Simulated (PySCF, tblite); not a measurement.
# C4H12BNO4SSi, a cluster of ions as drawn: infrared bands, interaction energy, NMR shifts and core binding energies, part 3 of 4

tblite 0.8.0 and PySCF 2.14.0. Atoms count from 0, parts from 1.

## 6. Core-electron binding energies: SCAN, X2C

What the job is given:

```
{"job": {"kind": "xps", "holes": 2}, "charge": 0, "multiplicity": 1, "parts": [{"atoms": "0-14", "charge": 1, "multiplicity": 1}, {"atoms": "15-23", "charge": -1, "multiplicity": 1}]}
C     -0.626488    -0.298272     2.068574
C     -0.587170    -0.526617     0.594046
C     -1.284275    -1.467176    -0.092118
S     -0.942950    -1.382856    -1.774341
C      0.120914    -0.083620    -1.456100
N      0.210526     0.253516    -0.207228
Si     1.620246     2.102063     0.487059
H     -1.330662    -0.981788     2.542538
H      0.363275    -0.451687     2.500358
H     -0.925967     0.728173     2.282514
H     -1.972092    -2.195196     0.302120
H      0.669724     0.409763    -2.241100
H      1.924892     1.977925    -0.927557
H      0.281815     2.594368     0.691936
H      2.148812     0.972278     1.220325
O      0.953666     2.281593     3.123030
B      1.788200     1.922101     4.158506
O      1.614681     2.498776     5.388819
O      2.597435     3.345350     0.897416
O      2.758744     0.989140     3.949432
H      0.356080     3.002085     3.327259
H      2.247302     2.183457     6.037359
H      3.111867     4.051590     1.257606
H      2.796727     0.729352     3.019778
```

Method: delta-SCF UKS SCAN, pcX-2 on the ionised atom, pcseg-1 elsewhere, spin-free X2C.

Standard output:

```text
ground state, core basis on atom 6 (Si), 278 functions
  cycle   1  E = -1229.27189018  |g| = 1.27e+00
  cycle   2  E = -1228.61235734  |g| = 2.18e+00
  cycle   3  E = -1229.55920706  |g| = 3.20e-01
  cycle   4  E = -1229.57982852  |g| = 1.36e-01
  cycle   5  E = -1229.58237104  |g| = 8.64e-02
  cycle   6  E = -1229.58414436  |g| = 2.15e-02
  cycle   7  E = -1229.58423710  |g| = 8.30e-03
  cycle   8  E = -1229.58425356  |g| = 3.67e-03
  cycle   9  E = -1229.58425784  |g| = 9.99e-04
  cycle  10  E = -1229.58425731  |g| = 1.94e-04
  E(ground) = -1229.61863696 Eh
hole in Si 2p of atom 6
  cycle   1  E = -1225.34134750  |g| = 1.24e+00
  cycle   2  E = -1225.23950141  |g| = 1.07e+00
  cycle   3  E = -1225.61251860  |g| = 3.01e-01
  cycle   4  E = -1225.64225762  |g| = 2.04e-01
  cycle   5  E = -1225.66264692  |g| = 7.60e-02
  cycle   6  E = -1225.66533425  |g| = 2.80e-02
  cycle   7  E = -1225.66566583  |g| = 7.67e-03
  cycle   8  E = -1225.66568414  |g| = 3.81e-03
  cycle   9  E = -1225.66569066  |g| = 1.58e-03
  cycle  10  E = -1225.66569182  |g| = 2.89e-04
  E(ion) = -1225.71161942 Eh   <S^2> = 0.7512   hole on atom = 1.003   binding energy = 106.315 eV
  2p3/2 = 106.054 eV   2p1/2 = 106.681 eV
ground state, core basis on atom 18 (O), 267 functions
  cycle   1  E = -1229.51472959  |g| = 9.99e-02
  cycle   2  E = -1229.51423135  |g| = 6.87e-02
  cycle   3  E = -1229.51453700  |g| = 5.60e-02
  cycle   4  E = -1229.51504777  |g| = 7.18e-03
  cycle   5  E = -1229.51505996  |g| = 3.52e-03
  cycle   6  E = -1229.51506400  |g| = 3.10e-04
  E(ground) = -1229.58732248 Eh
hole in O 1s of atom 18
  cycle   1  E = -1208.96959160  |g| = 2.22e+00
  cycle   2  E = -1206.82737578  |g| = 2.50e+00
  cycle   3  E = -1209.44491644  |g| = 7.92e-01
  cycle   4  E = -1209.69385596  |g| = 3.93e-01
  cycle   5  E = -1209.74555559  |g| = 2.46e-01
  cycle   6  E = -1209.77616428  |g| = 1.03e-01
  cycle   7  E = -1209.78111733  |g| = 3.32e-02
  cycle   8  E = -1209.78157908  |g| = 1.15e-02
  cycle   9  E = -1209.78161900  |g| = 6.85e-03
  cycle  10  E = -1209.78164558  |g| = 1.45e-03
  cycle  11  E = -1209.78164704  |g| = 4.73e-04
  E(ion) = -1209.85528572 Eh   <S^2> = 0.7604   hole on atom = 1.000   binding energy = 536.936 eV

== part 1 alone, relaxed ==
ground state, core basis on atom 6 (Si), 188 functions
  cycle   1  E = -900.96692245  |g| = 3.71e-01
  cycle   2  E = -900.89729845  |g| = 5.95e-01
  cycle   3  E = -900.99175066  |g| = 2.01e-01
  cycle   4  E = -901.00306003  |g| = 4.48e-02
  cycle   5  E = -901.00340860  |g| = 2.88e-02
  cycle   6  E = -901.00365187  |g| = 8.16e-03
  cycle   7  E = -901.00366363  |g| = 3.65e-03
  cycle   8  E = -901.00366724  |g| = 8.36e-04
  cycle   9  E = -901.00366809  |g| = 2.86e-04
  E(ground) = -901.01969255 Eh
hole in Si 2p of atom 6
  cycle   1  E = -896.53678119  |g| = 1.23e+00
  cycle   2  E = -895.21673221  |g| = 1.53e+00
  cycle   3  E = -896.45528558  |g| = 8.13e-01
  cycle   4  E = -896.81557308  |g| = 2.51e-01
  cycle   5  E = -896.82902695  |g| = 2.22e-01
  cycle   6  E = -896.85284369  |g| = 7.82e-02
  cycle   7  E = -896.85602058  |g| = 2.41e-02
  cycle   8  E = -896.85633385  |g| = 9.59e-03
  cycle   9  E = -896.85636699  |g| = 5.36e-03
  cycle  10  E = -896.85638381  |g| = 9.82e-04
  cycle  11  E = -896.85638424  |g| = 5.23e-04
  cycle  12  E = -896.85638458  |g| = 1.79e-04
  E(ion) = -896.88364528 Eh   <S^2> = 0.7519   hole on atom = 1.002   binding energy = 112.548 eV
  2p3/2 = 112.265 eV   2p1/2 = 112.894 eV

== part 2 alone, relaxed ==
ground state, core basis on atom 3 (O), 121 functions
  cycle   1  E = -328.09089834  |g| = 1.35e+00
  cycle   2  E = -327.54780745  |g| = 2.18e+00
  cycle   3  E = -328.42546083  |g| = 1.17e-01
  cycle   4  E = -328.42626934  |g| = 8.94e-02
  cycle   5  E = -328.42762155  |g| = 1.21e-02
  cycle   6  E = -328.42764165  |g| = 4.92e-03
  cycle   7  E = -328.42764573  |g| = 9.25e-04
  cycle   8  E = -328.42764464  |g| = 4.61e-04
  E(ground) = -328.43796930 Eh
hole in O 1s of atom 3
  cycle   1  E = -308.07301990  |g| = 2.22e+00
  cycle   2  E = -307.41194507  |g| = 2.29e+00
  cycle   3  E = -308.74439752  |g| = 6.09e-01
  cycle   4  E = -308.81531582  |g| = 3.98e-01
  cycle   5  E = -308.87095232  |g| = 5.74e-02
  cycle   6  E = -308.87175030  |g| = 3.04e-02
  cycle   7  E = -308.87207878  |g| = 6.94e-03
  cycle   8  E = -308.87209859  |g| = 2.48e-03
  cycle   9  E = -308.87210097  |g| = 7.47e-04
  cycle  10  E = -308.87210137  |g| = 3.06e-04
  E(ion) = -308.88465416 Eh   <S^2> = 0.7624   hole on atom = 1.000   binding energy = 532.073 eV
```

Wall time 76 s (1 thread of Intel Xeon Platinum 8488C, shared host); peak memory 1.1 GiB.

Binding energies by hole, beside the orbital energy of the ground state; the difference holds orbital relaxation and, for a density functional, its self-interaction error:

| hole | stands for | ΔSCF (eV; 2p as the shell's mean) | −ε (eV) | ⟨S²⟩ |
| --- | --- | --- | --- | --- |
| Si2p on Si6 | Si6 | 106.26 | 95.5 | 0.751 |
| O1s on O18 | O18 | 536.94 | 515.1 | 0.760 |

With the spin-orbit splitting: Si6 2p3/2 106.05, 2p1/2 106.68 eV. The table gives each 2p level as the mean over the whole 2p shell (two parts 2p3/2, one part 2p1/2), which differs a little from the single hole in the log.

## 7. Interaction energy: B97-D3(BJ)/def2-SVP

Same as in step 6 but for these lines:

```diff
@@ -1,2 +1,2 @@
-{"job": {"kind": "xps", "holes": 2}, "charge": 0, "multiplicity": 1, "parts": [{"atoms": "0-14", "charge": 1, "multiplicity": 1}, {"atoms": "15-23", "charge": -1, "multiplicity": 1}]}
+{"job": {"kind": "inter", "xc": "B97-D3(BJ)", "basis": "def2-SVP"}, "charge": 0, "multiplicity": 1, "parts": [{"atoms": "0-14", "charge": 1, "multiplicity": 1}, {"atoms": "15-23", "charge": -1, "multiplicity": 1}]}
 C     -0.626488    -0.298272     2.068574
```

Method: B97-D3(BJ)/def2-SVP interaction energy, counterpoise and uncorrected, gas phase.

Standard output:

```text
part 1, own basis, geometry of the cluster
coarse grid: 13616 points
cycle   1  E = -898.6747178051  dE =  9.628e-01  |g| = 4.183e-01  |ddm| = 4.222e+00
cycle   2  E = -897.5864139836  dE =  1.088e+00  |g| = 1.314e+00  |ddm| = 2.703e+00
cycle   3  E = -898.6935774684  dE = -1.107e+00  |g| = 3.854e-01  |ddm| = 2.639e+00
cycle   4  E = -898.7278472460  dE = -3.427e-02  |g| = 1.336e-01  |ddm| = 3.810e-01
cycle   5  E = -898.7289312096  dE = -1.084e-03  |g| = 1.637e-01  |ddm| = 2.795e-01
cycle   6  E = -898.7353436645  dE = -6.412e-03  |g| = 3.397e-02  |ddm| = 1.791e-01
cycle   7  E = -898.7354420893  dE = -9.842e-05  |g| = 2.790e-02  |ddm| = 6.853e-02
cycle   8  E = -898.7356765236  dE = -2.344e-04  |g| = 4.672e-03  |ddm| = 3.402e-02
cycle   9  E = -898.7356813279  dE = -4.804e-06  |g| = 2.158e-03  |ddm| = 7.973e-03
final grid: 122472 points
cycle  10  E = -898.8432570338  dE =  1.172e-05  |g| = 1.569e-02  |ddm| = 4.820e-02
cycle  11  E = -898.8426983976  dE =  5.586e-04  |g| = 4.669e-02  |ddm| = 6.255e-02
cycle  12  E = -898.8433183125  dE = -6.199e-04  |g| = 6.467e-03  |ddm| = 4.964e-02
cycle  13  E = -898.8433286392  dE = -1.033e-05  |g| = 7.816e-04  |ddm| = 5.959e-03
cycle  14  E = -898.8433288005  dE = -1.614e-07  |g| = 2.778e-04  |ddm| = 1.228e-03
cycle  15  E = -898.8433288207  dE = -2.016e-08  |g| = 1.058e-04  |ddm| = 4.219e-04
cycle  16  E = -898.8433288236  dE = -2.911e-09  |g| = 4.035e-05  |ddm| = 1.526e-04
cycle  17  E = -898.8433288240  dE = -4.329e-10  |g| = 1.103e-05  |ddm| = 4.910e-05
converged SCF energy = -898.8433288240

part 2, own basis, geometry of the cluster
coarse grid: 7912 points
cycle   1  E = -327.1621566687  dE =  8.270e-01  |g| = 1.644e+00  |ddm| = 3.061e+00
cycle   2  E = -319.9231267916  dE =  7.239e+00  |g| = 3.707e+00  |ddm| = 1.182e+01
cycle   3  E = -327.2808348853  dE = -7.358e+00  |g| = 1.391e+00  |ddm| = 1.166e+01
cycle   4  E = -327.6709997176  dE = -3.902e-01  |g| = 2.287e-01  |ddm| = 1.036e+00
cycle   5  E = -325.8942277736  dE =  1.777e+00  |g| = 1.876e+00  |ddm| = 5.693e+00
cycle   6  E = -327.6756660568  dE = -1.781e+00  |g| = 2.667e-01  |ddm| = 5.137e+00
cycle   7  E = -327.6974735106  dE = -2.181e-02  |g| = 6.268e-02  |ddm| = 6.926e-01
cycle   8  E = -327.6980981013  dE = -6.246e-04  |g| = 2.806e-02  |ddm| = 1.138e-01
cycle   9  E = -327.6982524999  dE = -1.544e-04  |g| = 1.337e-02  |ddm| = 1.084e-01
cycle  10  E = -327.6983153641  dE = -6.286e-05  |g| = 3.404e-03  |ddm| = 3.223e-02
cycle  11  E = -327.6983193813  dE = -4.017e-06  |g| = 9.734e-04  |ddm| = 1.329e-02
final grid: 77528 points
cycle  12  E = -327.7886103665  dE = -5.701e-05  |g| = 6.523e-03  |ddm| = 2.937e-02
cycle  13  E = -327.7882340900  dE =  3.763e-04  |g| = 3.387e-02  |ddm| = 1.140e-01
cycle  14  E = -327.7886015794  dE = -3.675e-04  |g| = 7.563e-03  |ddm| = 1.246e-01
cycle  15  E = -327.7886204473  dE = -1.887e-05  |g| = 1.192e-03  |ddm| = 1.894e-02
cycle  16  E = -327.7886210040  dE = -5.566e-07  |g| = 3.001e-04  |ddm| = 5.224e-03
cycle  17  E = -327.7886210170  dE = -1.301e-08  |g| = 1.893e-04  |ddm| = 2.511e-04
cycle  18  E = -327.7886210292  dE = -1.222e-08  |g| = 4.595e-05  |ddm| = 4.860e-04
cycle  19  E = -327.7886210300  dE = -7.821e-10  |g| = 5.842e-06  |ddm| = 1.728e-04
converged SCF energy = -327.7886210300

part 1, own basis, relaxed alone
coarse grid: 13616 points
cycle   1  E = -898.7708714518  dE =  1.033e+00  |g| = 3.640e-01  |ddm| = 4.229e+00
cycle   2  E = -898.6730756156  dE =  9.780e-02  |g| = 6.712e-01  |ddm| = 1.168e+00
cycle   3  E = -898.7945702826  dE = -1.215e-01  |g| = 2.240e-01  |ddm| = 9.129e-01
cycle   4  E = -898.8088604101  dE = -1.429e-02  |g| = 4.278e-02  |ddm| = 2.747e-01
cycle   5  E = -898.8092088313  dE = -3.484e-04  |g| = 2.555e-02  |ddm| = 8.459e-02
cycle   6  E = -898.8093917836  dE = -1.830e-04  |g| = 1.009e-02  |ddm| = 4.081e-02
cycle   7  E = -898.8094148778  dE = -2.309e-05  |g| = 3.433e-03  |ddm| = 1.081e-02
cycle   8  E = -898.8094175152  dE = -2.637e-06  |g| = 6.417e-04  |ddm| = 2.993e-03
final grid: 122472 points
cycle   9  E = -898.9165381065  dE = -9.004e-06  |g| = 1.335e-02  |ddm| = 4.669e-02
cycle  10  E = -898.9163026321  dE =  2.355e-04  |g| = 3.127e-02  |ddm| = 4.851e-02
cycle  11  E = -898.9165820398  dE = -2.794e-04  |g| = 4.791e-03  |ddm| = 3.802e-02
cycle  12  E = -898.9165882426  dE = -6.203e-06  |g| = 7.208e-04  |ddm| = 5.137e-03
cycle  13  E = -898.9165883731  dE = -1.305e-07  |g| = 3.304e-04  |ddm| = 1.217e-03
cycle  14  E = -898.9165884007  dE = -2.753e-08  |g| = 9.914e-05  |ddm| = 3.938e-04
cycle  15  E = -898.9165884032  dE = -2.538e-09  |g| = 2.588e-05  |ddm| = 1.256e-04
cycle  16  E = -898.9165884033  dE = -1.551e-10  |g| = 1.156e-05  |ddm| = 3.864e-05
converged SCF energy = -898.9165884033

part 2, own basis, relaxed alone
coarse grid: 7912 points
cycle   1  E = -327.3707516856  dE =  6.255e-01  |g| = 1.504e+00  |ddm| = 3.020e+00
cycle   2  E = -326.5280585159  dE =  8.427e-01  |g| = 2.534e+00  |ddm| = 3.626e+00
cycle   3  E = -327.8062684234  dE = -1.278e+00  |g| = 5.776e-02  |ddm| = 2.564e+00
cycle   4  E = -327.8068930860  dE = -6.247e-04  |g| = 2.553e-02  |ddm| = 7.513e-02
cycle   5  E = -327.8070346604  dE = -1.416e-04  |g| = 5.555e-03  |ddm| = 3.100e-02
cycle   6  E = -327.8070400768  dE = -5.416e-06  |g| = 2.619e-03  |ddm| = 6.384e-03
final grid: 77528 points
cycle   7  E = -327.8919840210  dE = -7.306e-05  |g| = 6.600e-03  |ddm| = 2.966e-02
cycle   8  E = -327.8919678697  dE =  1.615e-05  |g| = 1.140e-02  |ddm| = 1.323e-02
cycle   9  E = -327.8919918220  dE = -2.395e-05  |g| = 8.482e-04  |ddm| = 8.676e-03
cycle  10  E = -327.8919919238  dE = -1.017e-07  |g| = 4.115e-04  |ddm| = 8.728e-04
cycle  11  E = -327.8919919553  dE = -3.153e-08  |g| = 5.806e-05  |ddm| = 3.218e-04
cycle  12  E = -327.8919919559  dE = -6.463e-10  |g| = 1.281e-05  |ddm| = 7.060e-05
converged SCF energy = -327.8919919559

cluster
final grid: 200000 points
cycle   1  E = -1226.9766989077  dE = -2.408e-01  |g| = 3.329e-01  |ddm| = 2.828e+00
cycle   2  E = -1226.9375362537  dE =  3.916e-02  |g| = 5.374e-01  |ddm| = 1.176e+00
cycle   3  E = -1227.0028063134  dE = -6.527e-02  |g| = 1.927e-01  |ddm| = 7.525e-01
cycle   4  E = -1227.0115393808  dE = -8.733e-03  |g| = 7.940e-02  |ddm| = 3.033e-01
cycle   5  E = -1227.0130107837  dE = -1.471e-03  |g| = 1.286e-02  |ddm| = 8.600e-02
cycle   6  E = -1227.0130415847  dE = -3.080e-05  |g| = 4.274e-03  |ddm| = 1.691e-02
cycle   7  E = -1227.0130450795  dE = -3.495e-06  |g| = 1.612e-03  |ddm| = 4.541e-03
cycle   8  E = -1227.0130456051  dE = -5.256e-07  |g| = 3.157e-04  |ddm| = 1.786e-03
cycle   9  E = -1227.0130456192  dE = -1.409e-08  |g| = 2.018e-04  |ddm| = 4.964e-04
cycle  10  E = -1227.0130456297  dE = -1.051e-08  |g| = 5.066e-05  |ddm| = 2.532e-04
cycle  11  E = -1227.0130456303  dE = -6.198e-10  |g| = 1.731e-05  |ddm| = 6.308e-05
converged SCF energy = -1227.0130456303

part 1 in the basis of the cluster
final grid: 200000 points
cycle   1  E = -898.8449425280  dE = -1.611e-03  |g| = 3.241e-03  |ddm| = 2.316e-01
cycle   2  E = -898.8449422281  dE =  2.999e-07  |g| = 2.613e-03  |ddm| = 6.717e-03
cycle   3  E = -898.8449413314  dE =  8.966e-07  |g| = 3.393e-03  |ddm| = 6.107e-03
cycle   4  E = -898.8449442945  dE = -2.963e-06  |g| = 7.469e-04  |ddm| = 3.538e-03
cycle   5  E = -898.8449444663  dE = -1.718e-07  |g| = 1.714e-04  |ddm| = 1.177e-03
cycle   6  E = -898.8449444721  dE = -5.846e-09  |g| = 9.675e-05  |ddm| = 2.577e-04
cycle   7  E = -898.8449444744  dE = -2.262e-09  |g| = 3.333e-05  |ddm| = 1.268e-04
cycle   8  E = -898.8449444747  dE = -3.110e-10  |g| = 1.231e-05  |ddm| = 4.700e-05
converged SCF energy = -898.8449444747

part 2 in the basis of the cluster
final grid: 200000 points
cycle   1  E = -327.8101681329  dE = -2.155e-02  |g| = 1.717e-01  |ddm| = 1.373e+00
cycle   2  E = -327.7660192700  dE =  4.415e-02  |g| = 4.825e-01  |ddm| = 1.084e+00
cycle   3  E = -327.8162428832  dE = -5.022e-02  |g| = 7.347e-02  |ddm| = 5.050e-01
cycle   4  E = -327.8177387722  dE = -1.496e-03  |g| = 4.129e-02  |ddm| = 4.064e-01
cycle   5  E = -327.8183649051  dE = -6.261e-04  |g| = 6.259e-03  |ddm| = 1.456e-01
cycle   6  E = -327.8183720592  dE = -7.154e-06  |g| = 2.042e-03  |ddm| = 8.308e-03
cycle   7  E = -327.8183729667  dE = -9.075e-07  |g| = 5.152e-04  |ddm| = 2.877e-03
cycle   8  E = -327.8183730145  dE = -4.783e-08  |g| = 2.271e-04  |ddm| = 1.397e-03
cycle   9  E = -327.8183730266  dE = -1.210e-08  |g| = 8.240e-05  |ddm| = 3.121e-04
cycle  10  E = -327.8183730286  dE = -1.977e-09  |g| = 1.437e-05  |ddm| = 1.771e-04
cycle  11  E = -327.8183730287  dE = -4.752e-11  |g| = 6.662e-06  |ddm| = 4.051e-05
converged SCF energy = -327.8183730287

Interaction energy (kcal/mol)
  counterpoise     -226.730
  uncorrected      -246.411
  dispersion part    -7.272
  deformation       113.123
  binding          -113.607

Decomposition of the uncorrected value (kcal/mol)
  electrostatic    -256.484
  Pauli             191.266
  orbital          -173.921
  dispersion         -7.272

Charge of each part in the cluster: 0.646 -0.646
```

It took 2.1 min on 1 thread of Intel Xeon Platinum 8488C, shared host; peak memory 0.76 GiB.

In short: -226.7 kcal/mol with counterpoise, basis-set superposition error 19.68.

At this geometry Si6 and O18 of different parts are bonded (1.63 Å), so this energy is mostly that of cutting a chemical bond between strained fragments, not an intermolecular interaction.

(Continued in part 4 of 4.)
